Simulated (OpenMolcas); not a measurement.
**HBr (hydrogen bromide), step by step**

Aim: the energy (HF/ANO-S-MB), then the excited states (CASSCF(8,5)/ANO-S-VDZ), then the vertical excitations (CASPT2(8,5)/ANO-S-VDZ) of HBr (hydrogen bromide). 

Program for the calculation: OpenMolcas 26.06.

## Step 1: Starting point

The species is HBr (2 atoms), meant as a singlet with charge 0. SMILES: `Br`. Geometry: relaxed at GFN2-xTB.

Bond lengths: Br1–H2 1.401 Å.

## Step 2: A single-point energy at HF/ANO-S-MB (run 1)

File step1.inp:

```
* BrH Hartree-Fock
&GATEWAY
COORD
2
angstrom
Br      -0.594900       0.214950      -0.300840
H        0.594900      -0.214950       0.300840
BASIS=ANO-S-MB
GROUP=NoSym
&SEWARD
&SCF
PRORBITALS=1 1
```

The run is started by

```sh
export MOLCAS_MEM=1860
pymolcas step1.inp > step1.log
```

The log of the run:

```text
--- Start Module: gateway ---
[...]
--- Stop Module: gateway /rc=_RC_ALL_IS_WELL_ ---
--- Start Module: seward ---
[...]
      Basis functions           19
--- Stop Module: seward /rc=_RC_ALL_IS_WELL_ ---
--- Start Module: scf ---
[...]
       Convergence after   5 Iterations
[...]
::    Total SCF energy                              -2572.9836474631
[...]
      Total spin, S                                     0.0000000000
[...]
      Total electronic charge=   36.000000
      Total            charge=   -0.000000
[...]
      Dipole Moment (debye):
      Origin of the operator (angstrom)=   -0.5799    0.2095   -0.2933
                   X=  1.0018E+00               Y= -3.6198E-01               Z=  5.0661E-01           Total=  1.1795E+00
      Quadrupole Moment (debye*angstrom):
[...]
--- Stop Module: scf /rc=_RC_ALL_IS_WELL_ ---
[...]
```

It took 1.9 s on 1 thread of Arm Neoverse V1, shared host; peak memory 0.37 GiB.

## Step 3: The excited states at CASSCF(8,5)/ANO-S-VDZ (RICD fitting, 3 states averaged) (run 2)

File step2.inp:

```
* BrH CASSCF

&GATEWAY
  Coord
  2
  angstrom
  Br      -0.594900       0.214950      -0.300840
  H        0.594900      -0.214950       0.300840
  Basis = ANO-S-MB
  Group = NoSym

&SEWARD

&RASSCF
  FileOrb = $CurrDir/step1.ScfOrb
  Spin = 1
  Nactel = 8 0 0
  Inactive = 14
  Ras2 = 5
  CIRoot = 3 3 1
  OrbListing = Nothing
>>> COPY $Project.RunFile RUNFIL1
>>> COPY $Project.RasOrb INPORB

&GATEWAY
  Coord
  2
  angstrom
  Br      -0.594900       0.214950      -0.300840
  H        0.594900      -0.214950       0.300840
  Basis = ANO-S-VDZ
  Group = NoSym
  RICD

&SEWARD
>>> COPY $Project.RunFile RUNFIL2

&EXPBAS

&RASSCF
  FileOrb = $Project.ExpOrb
  Spin = 1
  Nactel = 8 0 0
  Inactive = 14
  Ras2 = 5
  CIRoot = 3 3 1
  OrbListing = Nothing
  OrbAppear = Compact
```

The run is started by

```sh
export MOLCAS_MEM=1860
pymolcas step2.inp > step2.log
```

The log of the run (excerpt; [...] marks lines left out):

```text
[...]
      Basis functions           19
[...]
      Number of active orbitals                  5
[...]
      Spin quantum number                      0.0
[...]
      Active orbitals                            5
[...]
      Number of CSFs                            15
[...]
      Number of root(s) required                 3
[...]
      Convergence after  4 iterations
[...]
      printout of CI-coefficients larger than  0.05 for root  1
      energy=   -2573.000789
      conf/sym  11111     Coeff  Weight
             1  22220  -0.97474 0.95012
             7  2u22d  -0.19646 0.03860
            13  20222   0.10220 0.01044
[...]
      Natural orbitals and occupation numbers for root  1
      sym 1:   1.999351   1.971095   1.999602   1.999602   0.030350
      Natural orbitals and occupation numbers for root  2
      sym 1:   2.000000   2.000000   1.000000   2.000000   1.000000
      Natural orbitals and occupation numbers for root  3
      sym 1:   2.000000   2.000000   2.000000   1.000000   1.000000
      ************************************************************************************************************************
      *                                                    Final results                                                     *
[...]
::    RASSCF root number  1 Total energy:  -2573.00078927
::    RASSCF root number  2 Total energy:  -2572.66231934
::    RASSCF root number  3 Total energy:  -2572.66231934
[...]
      Basis functions           24
[...]
      Convergence after  9 iterations
[...]
      Natural orbitals and occupation numbers for root  1
      sym 1:   1.999616   1.984522   1.999668   1.999668   0.016526
      Natural orbitals and occupation numbers for root  2
      sym 1:   2.000000   2.000000   2.000000   1.000000   1.000000
      Natural orbitals and occupation numbers for root  3
      sym 1:   2.000000   2.000000   1.000000   2.000000   1.000000
      ************************************************************************************************************************
      *                                                    Final results                                                     *
[...]
::    RASSCF root number  1 Total energy:  -2573.01106394
::    RASSCF root number  2 Total energy:  -2572.75935266
::    RASSCF root number  3 Total energy:  -2572.75935266
[...]
      Total electronic charge=   36.000000
      Total            charge=   -0.000000
[...]
```

Run time: 6 s. Hardware: 1 thread of Arm Neoverse V1, shared host; peak memory 0.37 GiB.

The roots found:

| excited state | energy (eV) |
| --- | --- |
| 1 | 6.849 |
| 2 | 6.849 |

## Step 4: The vertical excitations at CASPT2(8,5)/ANO-S-VDZ (RICD fitting, ipea shift 0.25 Eh, pt2 variant MS, 3 states averaged) (run 3)

File step3.inp:

```
* BrH CASPT2
>>> EXPORT MOLCAS_PRINT=2

&gateway
  coord
  2
  angstrom
  Br      -0.594900       0.214950      -0.300840
  H        0.594900      -0.214950       0.300840
  basis=ANO-S-VDZ
  group=NoSym
  ricd

&seward

&rasscf
  fileorb=$CurrDir/step2.RasOrb
  spin=1
  nactel=8 0 0
  inactive=14
  ras2=5
  ciroot=3 3 1
  orblisting=Nothing
  orbappear=Compact

&caspt2
  multistate=all
  imaginary=0.2

&rassi
  nrofjobiphs=1 all
  iphnames
  JOBMIX
  ejob
```

The run is started by

```sh
export MOLCAS_MEM=1860
pymolcas step3.inp > step3.log
```

The log of the run (excerpt; [...] marks lines left out):

```text
--- Start Module: gateway ---
[...]
      Basis functions           24
[...]
      Number of active orbitals                  5
[...]
      Spin quantum number                      0.0
[...]
      Active orbitals                            5
[...]
      Number of CSFs                            15
[...]
      Number of root(s) required                 3
[...]
      Convergence after  4 iterations
[...]
      printout of CI-coefficients larger than  0.05 for root  1
      energy=   -2573.011064
      conf/sym  11111     Coeff  Weight
             1  22220   0.98503 0.97028
             7  2u22d   0.15228 0.02319
            13  20222  -0.07620 0.00581
[...]
      Natural orbitals and occupation numbers for root  1
      sym 1:   1.999616   1.984521   1.999668   1.999668   0.016526
      Natural orbitals and occupation numbers for root  2
      sym 1:   2.000000   2.000000   2.000000   1.000000   1.000000
      Natural orbitals and occupation numbers for root  3
      sym 1:   2.000000   2.000000   1.000000   2.000000   1.000000
      ************************************************************************************************************************
      *                                                    Final results                                                     *
[...]
::    RASSCF root number  1 Total energy:  -2573.01106398
::    RASSCF root number  2 Total energy:  -2572.75935264
[...]
      Total electronic charge=   36.000000
      Total            charge=   -0.000000
[...]
      Dipole Moment (debye):
      Origin of the operator (angstrom)=   -0.5799    0.2095   -0.2933
                   X= -1.1682E+00               Y=  4.2210E-01               Z= -5.9076E-01           Total=  1.3754E+00
      Quadrupole Moment (debye*angstrom):
[...]
::    MS-CASPT2 Root  3     Total energy:  -2572.78933127
[...]
::    RASSI State    1     Total energy:   -2573.04433167589923
::    RASSI State    2     Total energy:   -2572.78933126721222
::    RASSI State    3     Total energy:   -2572.78933126643096
[...]
  SPIN-FREE ENERGIES:
  (Shifted by EMIN (a.u.) =      -2573.0443316759)
 SF State       Relative EMIN(au)   Rel lowest level(eV)    D:o, cm**(-1)
     1             0.0000000000        0.0000000000              0.0000
     2             0.2550004087        6.9389146137          55966.1207
     3             0.2550004095        6.9389146349          55966.1209
[...]
--- Stop Module: rassi /rc=_RC_ALL_IS_WELL_ ---
[...]
```

Run time: 3.9 s. Hardware: 1 thread of Arm Neoverse V1, shared host; peak memory 0.14 GiB.

The roots found:

| excited state | energy (eV) | strength |
| --- | --- | --- |
| 1 | 6.939 | 0.0064 |
| 2 | 6.939 | 0.0064 |

## Step 5: Summary of results

| quantity | value |
| --- | --- |
| run 1, HF/ANO-S-MB: total energy | -2572.98365 Eh |
| run 1, HF/ANO-S-MB: dipole moment | 1.18 D |
| run 1, HF/ANO-S-MB: HOMO energy | -12.47 eV |
| run 1, HF/ANO-S-MB: LUMO energy | 6.19 eV |
| run 1, HF/ANO-S-MB: HOMO–LUMO gap | 18.65 eV |
| run 2, CASSCF(8,5)/ANO-S-VDZ: energy of the lowest of 3 roots | -2573.01106 Eh |
| run 2, CASSCF(8,5)/ANO-S-VDZ: dipole moment (CASSCF density) | 1.37 D |
| run 2, CASSCF(8,5)/ANO-S-VDZ: lowest excitation energy within this active space | 6.85 eV |
| run 3, CASPT2(8,5)/ANO-S-VDZ: energy of the lowest of 3 roots | -2573.04433 Eh |
| run 3, CASPT2(8,5)/ANO-S-VDZ: dipole moment (CASSCF density) | 1.37 D |
| run 3, CASPT2(8,5)/ANO-S-VDZ: lowest excitation energy within this active space | 6.94 eV |

**Reading.** The orbitals (run 2, CASSCF(8,5)/ANO-S-VDZ) are averaged over several states, so each root lies above its own optimum (it can stand above Hartree-Fock), and forces and dipoles share that bias. The basis has no diffuse functions, so Rydberg states are missing or pushed up, and the true lowest state may lie lower. The orbitals (run 3, CASPT2(8,5)/ANO-S-VDZ) are averaged over several states, so each root lies above its own optimum (it can stand above Hartree-Fock), and forces and dipoles share that bias.
